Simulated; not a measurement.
# AcS (CsCl type): the equilibrium volume

At what volume is AcS (CsCl type) free of pressure? This structure was made by substitution into a known type, so it needn't be the compound's stable form.

Computed with an electronic-structure code (DFT PBEsol, scalar-relativistic, plane waves, PAW, unless a step's input says otherwise).

### Step 1. The starting structure

The structure is cubic, space group Pm-3m (No. 221). The conventional cell has a = 3.730 Å, b = 3.730 Å, c = 3.730 Å, α = 90.00°, β = 90.00°, γ = 90.00°. Ac (site symmetry m-3m) has 8 S at 3.23 Å as nearest neighbours. S (site symmetry m-3m) has 8 Ac at 3.23 Å as nearest neighbours.

Structure file:

```cif
data_structure
_symmetry_space_group_name_H-M 'P 1'
_symmetry_Int_Tables_number 1
_cell_length_a 3.7296
_cell_length_b 3.7296
_cell_length_c 3.7296
_cell_angle_alpha 90.000
_cell_angle_beta 90.000
_cell_angle_gamma 90.000
_cell_volume 51.88
loop_
_atom_site_label
_atom_site_type_symbol
_atom_site_fract_x
_atom_site_fract_y
_atom_site_fract_z
_atom_site_occupancy
Ac1 Ac 0.00000 0.00000 0.00000 1
S1 S 0.50000 0.50000 0.50000 1
```

### Step 2. The first run

Input file input.yaml:

```yaml
crystal:
  lattice:
    - [3.7295828571, 0.0, 0.0]
    - [0.0, 3.7295828571, 0.0]
    - [0.0, 0.0, 3.7295828571]
  atoms:
    - { symbol: Ac, position: [0.0, 0.0, 0.0] }
    - { symbol: S, position: [0.5, 0.5, 0.5] }
basis:
  ecutwfc: 600
  ecutrho_ratio: 5
kpoints:
  mp_grid: { grid: [10, 10, 10] }
hamiltonian:
  xc: pbesol
scf:
  occupations: { method: gaussian, width: 0.05 }
output:
  forces: true
  stress: true
  eigenvalues: true
```

The log of the run, shortened:

```text
Warning: RAYON_NUM_THREADS=4 ignored (pool sized by the plan → 4); use --threads N
[...]
Pseudopotentials: kind: paw
Pseudopotential: Ac, paw, valence charge 21, recommended cutoff 590 eV (normal), Ac.paw
Pseudopotential: S, paw, valence charge 6, recommended cutoff 420 eV (normal), S.paw
Functional definition: PBEsol
[...]
Crystal: 2 atoms, lattice volume = 51.878 Å³
Basis set: ecut = 600 eV, 1743 PW (Γ), exchange–correlation on 72×72×72 points (8 copies of the dense FFT grid, shifted against one another)
Bands: 18, of which v1, the nominal top of the filled ones, is band 14 counted from 1 (13 counted from 0)
Symmetry: 48 space group operations
Space group: Pm-3m (ITA 221), of the structure as read, at distance tolerance 3.7e-5 Å
k-points: 56 of 1000
[...]
SCF iter   1: F=—  HF=-16747.226052 eV  |F-HF|=—  |Δ(HF+E_count)|=         —  Δρ=3.50e-2  dr2=1.28e0  ethr=3.10e-3  ⟨swp⟩=10.6  Hψ=7296  notcnv=0
[...]
SCF iter   7: F=-16746.839146 eV  HF=-16746.839146 eV  |F-HF|=1.93e-9  |Δ(HF+E_count)|=   1.09e-7  Δρ=3.65e-6  dr2=3.31e-9  ethr=3.70e-10  ⟨swp⟩=9.7  Hψ=5945  notcnv=0
[...]
SCF converged after 7 iterations
Free energy (F): -16746.839146 eV
[...]
E sigma→0 (E₀):  -16746.837797 eV
Entropy (-TS):   -0.002696 eV (-1.348 meV/atom)
Fermi energy:    14.546014 eV
[...]
--- Forces (eV/Å), atoms counted from 1 ---
  atom   1  Ac    -0.00000000     0.00000000    -0.00000000
  atom   2  S      0.00000000     0.00000000     0.00000000
[...]
--- Stress (GPa, compression-positive) ---
       -4.290444       0.000000       0.000000
       -0.000000      -4.290444       0.000000
        0.000000       0.000000      -4.290444
  P = ⅓ Tr σ = -4.2904 GPa (-42.904 kbar)
--- Band table (eV; the first three rows and the last of 56) ---
  k-point 0: bands = ["-60.3928", "-60.3928", "-60.3928", "-60.3723", "-60.3723", "-21.3545", "-0.6274", "-0.6274", "-0.6274", "0.5344", "11.7880", "11.7880", "11.7880", "12.8859", "12.8859", "15.1262", "18.6316", "18.6316"]
[...]
```

It took 4.1 s on 4 threads of an x86-64 CPU, shared host; peak memory 0.51 GiB.

In short: volume 25.939 Å³/atom, pressure -4.29 GPa, no gap.

### Step 3. Next volume: 25.197 Å³/atom

Changes to input.yaml since step 2:

```diff
@@ -2,5 +2,5 @@
   lattice:
-    - [3.7295828571, 0.0, 0.0]
-    - [0.0, 3.7295828571, 0.0]
-    - [0.0, 0.0, 3.7295828571]
+    - [3.693679298, 0.0, 0.0]
+    - [0.0, 3.693679298, 0.0]
+    - [0.0, 0.0, 3.693679298]
   atoms:
```

The log of the run, shortened:

```text
Warning: RAYON_NUM_THREADS=4 ignored (pool sized by the plan → 4); use --threads N
[...]
[... 4 set-up lines as earlier in the session ...]
[...]
Crystal: 2 atoms, lattice volume = 50.394 Å³
Basis set: ecut = 600 eV, 1743 PW (Γ), exchange–correlation on 72×72×72 points (8 copies of the dense FFT grid, shifted against one another)
Bands: 18, of which v1, the nominal top of the filled ones, is band 14 counted from 1 (13 counted from 0)
[... 2 set-up lines as earlier in the session ...]
k-points: 56 of 1000
[...]
SCF iter   1: F=—  HF=-16747.255575 eV  |F-HF|=—  |Δ(HF+E_count)|=         —  Δρ=3.53e-2  dr2=1.26e0  ethr=3.10e-3  ⟨swp⟩=11.2  Hψ=7385  notcnv=0
[...]
SCF iter   7: F=-16746.870627 eV  HF=-16746.870627 eV  |F-HF|=1.82e-11  |Δ(HF+E_count)|=   7.19e-8  Δρ=6.73e-6  dr2=7.28e-9  ethr=3.70e-10  ⟨swp⟩=9.7  Hψ=5982  notcnv=0
[...]
SCF converged after 7 iterations
Free energy (F): -16746.870627 eV
[...]
E sigma→0 (E₀):  -16746.869234 eV
Entropy (-TS):   -0.002785 eV (-1.393 meV/atom)
Fermi energy:    15.028509 eV
[...]
--- Forces (eV/Å), atoms counted from 1 ---
  atom   1  Ac    -0.00000000     0.00000000    -0.00000000
  atom   2  S      0.00000000    -0.00000000     0.00000000
[...]
--- Stress (GPa, compression-positive) ---
       -2.458580      -0.000000       0.000000
       -0.000000      -2.458580      -0.000000
        0.000000      -0.000000      -2.458580
  P = ⅓ Tr σ = -2.4586 GPa (-24.586 kbar)
--- Band table (eV; the first three rows and the last of 56) ---
  k-point 0: bands = ["-59.8179", "-59.8179", "-59.8179", "-59.7976", "-59.7976", "-20.8164", "-0.0735", "-0.0735", "-0.0735", "0.9049", "12.2616", "12.2616", "12.2616", "13.2863", "13.2863", "15.8309", "19.1473", "19.1473"]
[...]
```

It took 2.9 s on 4 threads of an x86-64 CPU, shared host; peak memory 0.51 GiB.

In short: volume 25.197 Å³/atom, pressure -2.46 GPa, metallic.

### Step 4. Stepping to 24.359 Å³/atom

Changes to input.yaml since step 3:

```diff
@@ -2,5 +2,5 @@
   lattice:
-    - [3.693679298, 0.0, 0.0]
-    - [0.0, 3.693679298, 0.0]
-    - [0.0, 0.0, 3.693679298]
+    - [3.6522906704, 0.0, 0.0]
+    - [0.0, 3.6522906704, 0.0]
+    - [0.0, 0.0, 3.6522906704]
   atoms:
```

The log of the run, shortened:

```text
Warning: RAYON_NUM_THREADS=4 ignored (pool sized by the plan → 4); use --threads N
[...]
[... 4 set-up lines as earlier in the session ...]
[...]
Crystal: 2 atoms, lattice volume = 48.719 Å³
Basis set: ecut = 600 eV, 1647 PW (Γ), exchange–correlation on 72×72×72 points (8 copies of the dense FFT grid, shifted against one another)
Bands: 18, of which v1, the nominal top of the filled ones, is band 14 counted from 1 (13 counted from 0)
[... 2 set-up lines as earlier in the session ...]
k-points: 56 of 1000
[...]
SCF iter   1: F=—  HF=-16747.265087 eV  |F-HF|=—  |Δ(HF+E_count)|=         —  Δρ=3.55e-2  dr2=1.23e0  ethr=3.10e-3  ⟨swp⟩=11.2  Hψ=7392  notcnv=0
[...]
SCF iter   7: F=-16746.883897 eV  HF=-16746.883897 eV  |F-HF|=2.47e-10  |Δ(HF+E_count)|=   6.03e-8  Δρ=5.27e-6  dr2=4.30e-9  ethr=3.70e-10  ⟨swp⟩=9.4  Hψ=5885  notcnv=0
[...]
SCF converged after 7 iterations
Free energy (F): -16746.883897 eV
[...]
E sigma→0 (E₀):  -16746.882428 eV
Entropy (-TS):   -0.002939 eV (-1.470 meV/atom)
Fermi energy:    15.605503 eV
[...]
--- Forces (eV/Å), atoms counted from 1 ---
  atom   1  Ac    -0.00000000     0.00000000     0.00000000
  atom   2  S      0.00000000    -0.00000000     0.00000000
[...]
--- Stress (GPa, compression-positive) ---
       -0.007166      -0.000000       0.000000
        0.000000      -0.007166       0.000000
        0.000000       0.000000      -0.007166
  P = ⅓ Tr σ = -0.0072 GPa (-0.072 kbar)
--- Band table (eV; the first three rows and the last of 56) ---
  k-point 0: bands = ["-59.1323", "-59.1323", "-59.1323", "-59.1122", "-59.1122", "-20.1781", "0.5852", "0.5852", "0.5852", "1.3507", "12.8338", "12.8338", "12.8338", "13.7642", "13.7642", "16.6842", "19.7611", "19.7611"]
[...]
```

It took 2.7 s on 4 threads of an x86-64 CPU, shared host; peak memory 0.5 GiB.

This gives: volume 24.359 Å³/atom, pressure -0.01 GPa, no gap.

### Step 5. The way to zero pressure

| step | level | mesh | relaxed | volume (Å³/atom) | pressure (GPa) |
| --- | --- | --- | --- | --- | --- |
| 2 | PBEsol | 10×10×10 | nothing | 25.939 | -4.29 |
| 3 | PBEsol | 10×10×10 | nothing | 25.197 | -2.46 |
| 4 | PBEsol | 10×10×10 | nothing | 24.359 | -0.01 |

The cell before and after:

| cell as typed | before | after | change |
| --- | --- | --- | --- |
| a (Å) | 3.730 | 3.652 | -2.1 % |
| b (Å) | 3.730 | 3.652 | -2.1 % |
| c (Å) | 3.730 | 3.652 | -2.1 % |
| volume (Å³/atom) | 25.939 | 24.359 | -6.1 % |
| shortest distance (Å) | 3.230 | 3.163 | -2.1 % |
| space group | Pm-3m | Pm-3m | same |

### Step 6. Outcome

| quantity | value |
| --- | --- |
| volume | 24.359 Å³/atom |
| pressure | -0.01 GPa |
| conventional cell | a = 3.652 Å, b = 3.652 Å, c = 3.652 Å, α = 90.00°, β = 90.00°, γ = 90.00° |
| gap on the mesh | none (metal) |

**Reading.** Over the 3 runs shown the cell moved from 25.94 to 24.36 Å³/atom, a change of -6.1 %, where the pressure is zero within 0.01 GPa. Spin–orbit coupling is left out, though the cell holds Ac; in elements this heavy it can shift levels and gaps by tenths of an eV. Spin polarisation wasn't allowed in this run.
